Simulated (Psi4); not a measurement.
**TPSSh/def2-TZVPP (core potential) run of AgH (SMILES [AgH])**

Aim: the vertical ionisation energy of AgH at TPSSh/def2-TZVPP (core potential), from 2 runs. 

Program for the calculation: Psi4 1.11.

## Step 1: The system as given

AgH: 2 atoms, total charge 0, spin state singlet. SMILES: `[AgH]`. The bond length is the measured one.

Bond lengths: Ag1–H2 1.618 Å.

## Step 2: Energy and forces at TPSSh/def2-TZVPP (core potential)

calc.inp reads:

```
memory 1600 MB

molecule geom {
  0 1
  Ag     0.000000     0.000000     0.000000
  H      0.000000     0.000000     1.618100
  symmetry c1
}

set {
  basis                def2-TZVPP
  puream               true
  e_convergence        1e-09
  d_convergence        1e-08
  scf_type             pk
  dft_radial_points    99
  dft_spherical_points 590
}

energy_value, wavefunction = gradient('tpssh', return_wfn=True)
oeprop(wavefunction, 'WIBERG_LOWDIN_INDICES', 'MAYER_INDICES', 'DIPOLE', title='TPSSH')
print_variables()
```

Run with:

```console
psi4 -i calc.inp -o calc.out -n 1
```

calc.out:

```text
[...]
    !!!  WARNING: ECP capability is in beta. Please check occupations closely.  !!!
[...]
  Running in c1 symmetry.
[...]
  Nuclear repulsion =    6.213687042043137
[...]
  Multiplicity = 1
[...]
  Nalpha       = 10
  Nbeta        = 10
[...]
    Number of basis functions: 70
[...]
   @RKS iter   1:  -147.44839492336985   -2.32098e-01   4.25811e-03 ADIIS/DIIS
[...]
   @RKS iter  10:  -147.50403129440900   -1.05160e-12   9.90502e-09 DIIS
[...]
    Orbital Energies [Eh]
    ---------------------
    Doubly Occupied:
       1A     -3.681887     2A     -2.292105     3A     -2.283638
       4A     -2.283638     5A     -0.363017     6A     -0.312523
       7A     -0.312523     8A     -0.304276     9A     -0.304276
      10A     -0.228360
[...]
  @RKS Final Energy:  -147.50403129440900
   => Energetics <=
    Nuclear Repulsion Energy =              6.2136870420431372
    One-Electron Energy =                -273.8066804732181367
    Two-Electron Energy =                 133.1347512205497026
    DFT Exchange-Correlation Energy =     -13.0457890837837276
    Empirical Dispersion Energy =           0.0000000000000000
    VV10 Nonlocal Energy =                  0.0000000000000000
    Total Energy =                       -147.5040312944090033
[...]
  -Total Gradient:
     Atom            X                  Y                   Z
    ------   -----------------  -----------------  -----------------
       1        0.000000000340     0.000000000325    -0.000348917772
       2       -0.000000000340    -0.000000000325     0.000345301671
[...]
 Multipole Moments:
 ------------------------------------------------------------------------------------
     Multipole            Electronic (a.u.)      Nuclear  (a.u.)        Total (a.u.)
 ------------------------------------------------------------------------------------
 L = 1.  Multiply by 2.5417464519 to convert [e a0] to [Debye]
 Dipole X            :          0.0000001            0.0000000            0.0000001
 Dipole Y            :          0.0000001            0.0000000            0.0000001
 Dipole Z            :         -3.5933195            2.4866214           -1.1066980
 Magnitude           :                                                    1.1066980
[...]
```

Run time: 9.9 s. Hardware: 1 thread of Intel Xeon Platinum 8488C (Sapphire Rapids), shared host; peak memory 0.8 GiB.

## Step 3: The doublet cation: a single-point energy at UTPSSh/def2-TZVPP (core potential)

job.json reads:

```json
{
 "schema_name": "qcschema_input",
 "schema_version": 1,
 "molecule": {
  "schema_name": "qcschema_molecule",
  "schema_version": 2,
  "symbols": ["Ag", "H"],
  "geometry": [0.0, 0.0, 0.0, 0.0, 0.0, 3.05776584],
  "molecular_charge": 1,
  "molecular_multiplicity": 2,
  "fix_symmetry": "c1"
 },
 "driver": "energy",
 "model": {
  "method": "tpssh",
  "basis": "def2-TZVPP"
 },
 "keywords": {
  "reference": "uks",
  "puream": true,
  "e_convergence": 1e-09,
  "d_convergence": 1e-08,
  "scf_type": "pk",
  "dft_radial_points": 99,
  "dft_spherical_points": 590,
  "maxiter": 100,
  "scf_properties": ["DIPOLE", "QUADRUPOLE", "MULLIKEN_CHARGES"]
 }
}
```

Run with:

```console
psi4 --qcschema job.json -n 1 --memory 1600MB
```

stdout:

```text
[...]
    !!!  WARNING: ECP capability is in beta. Please check occupations closely.  !!!
[...]
  Running in c1 symmetry.
[...]
  Nuclear repulsion =    6.213687049365428
[...]
  Multiplicity = 2
[...]
  Nalpha       = 10
  Nbeta        = 9
[...]
    Number of basis functions: 70
[...]
   @UKS iter   1:  -147.07025315933879    1.51449e-01   6.35847e-03 DIIS/ADIIS
[...]
   @UKS iter  12:  -147.16376937733932   -4.26326e-13   2.08073e-09 DIIS
[...]
   @S^2 Observed:                7.597396723E-01
[...]
    Orbital Energies [Eh]
    ---------------------
    Alpha Occupied:
       1A     -4.006112     2A     -2.624006     3A     -2.605146
       4A     -2.605146     5A     -0.706070     6A     -0.631496
       7A     -0.631496     8A     -0.623831     9A     -0.623831
      10A     -0.549050
    Alpha Virtual:
      11A     -0.338789    12A     -0.225676    13A     -0.225676
      14A     -0.109877    15A     -0.092856    16A     -0.014183
      17A     -0.001576    18A     -0.001576    19A      0.124451
      20A      0.124451    21A      0.159908    22A      0.159908
      23A      0.169076    24A      0.284610    25A      0.485118
[...]
  @UKS Final Energy:  -147.16376937733932
   => Energetics <=
    Nuclear Repulsion Energy =              6.2136870493654284
    One-Electron Energy =                -267.4296065931437170
    Two-Electron Energy =                 126.8991174246260698
    DFT Exchange-Correlation Energy =     -12.8469672581871084
    Empirical Dispersion Energy =           0.0000000000000000
    VV10 Nonlocal Energy =                  0.0000000000000000
    Total Energy =                       -147.1637693773393210
[...]
 Multipole Moments:
 ------------------------------------------------------------------------------------
     Multipole            Electronic (a.u.)      Nuclear  (a.u.)        Total (a.u.)
 ------------------------------------------------------------------------------------
 L = 1.  Multiply by 2.5417464519 to convert [e a0] to [Debye]
 Dipole X            :          0.0000000            0.0000000            0.0000000
 Dipole Y            :         -0.0000000            0.0000000           -0.0000000
 Dipole Z            :         -2.5825698            2.4866214           -0.0959484
 Magnitude           :                                                    0.0959484
 L = 2.  Multiply by 1.3450342976 to convert [e a0^2] to [Debye ang]
 Quadrupole XX       :        -12.0856057            0.0000000          -12.0856057
 Quadrupole XY       :         -0.0000000            0.0000000           -0.0000000
[...]
  Mulliken Charges: (a.u.)
   Center  Symbol    Alpha    Beta     Spin     Total
       1    AG     9.27421  8.82593  0.44828  0.89987
       2     H     0.72579  0.17407  0.55172  0.10013
   Total alpha = 10.00000, Total beta =  9.00000, Total charge =  1.00000
[...]
```

The result, in JSON:

```text
{
 "driver": "energy",
 "model": {
  "method": "tpssh",
  "basis": "def2-TZVPP"
 },
 "success": true,
 "return_result": -147.16376937733932,
 "properties": {
  "calcinfo_nbasis": 70,
  "calcinfo_nmo": 70,
  "calcinfo_nalpha": 10,
  "calcinfo_nbeta": 9,
  "calcinfo_natom": 2,
  "nuclear_repulsion_energy": 6.213687049365428,
  "return_energy": -147.16376937733932,
  "scf_one_electron_energy": -267.4296065931437,
  "scf_two_electron_energy": 126.89911742462607,
  "scf_xc_energy": -12.846967258187108,
  "scf_dipole_moment": [1.1466790191659028e-10, -4.8196548310093835e-09, -0.09594836897286285],
  "scf_total_energy": -147.16376937733932,
  "scf_iterations": 12
 }
}
```

Run time: 12 s. Hardware: 1 thread of Intel Xeon Platinum 8488C (Sapphire Rapids), shared host; peak memory 0.8 GiB.

## Step 4: What came out

At TPSSh/def2-TZVPP (core potential):

| quantity | value |
| --- | --- |
| singlet AgH: total energy | -147.50403 Eh |
| singlet AgH: dipole moment | 2.81 D |
| singlet AgH: HOMO energy | -6.21 eV |
| singlet AgH: LUMO energy | -2.38 eV |
| singlet AgH: HOMO–LUMO gap | 3.84 eV |
| singlet AgH: largest force on an atom | 0.018 eV/Å |
| doublet cation: total energy | -147.16377 Eh |
| doublet cation: HOMO energy (highest over α and β) | -14.94 eV |
| doublet cation: LUMO energy (lowest over α and β) | -12.32 eV |
| doublet cation: ⟨S²⟩ | 0.760 |
| vertical ionisation energy (to the doublet cation) | 9.259 eV |

What this shows: Removing an electron at fixed nuclei costs 9.26 eV (893 kJ/mol). The negative HOMO energy of the first species, 6.21 eV, lies 3.05 eV below that difference.
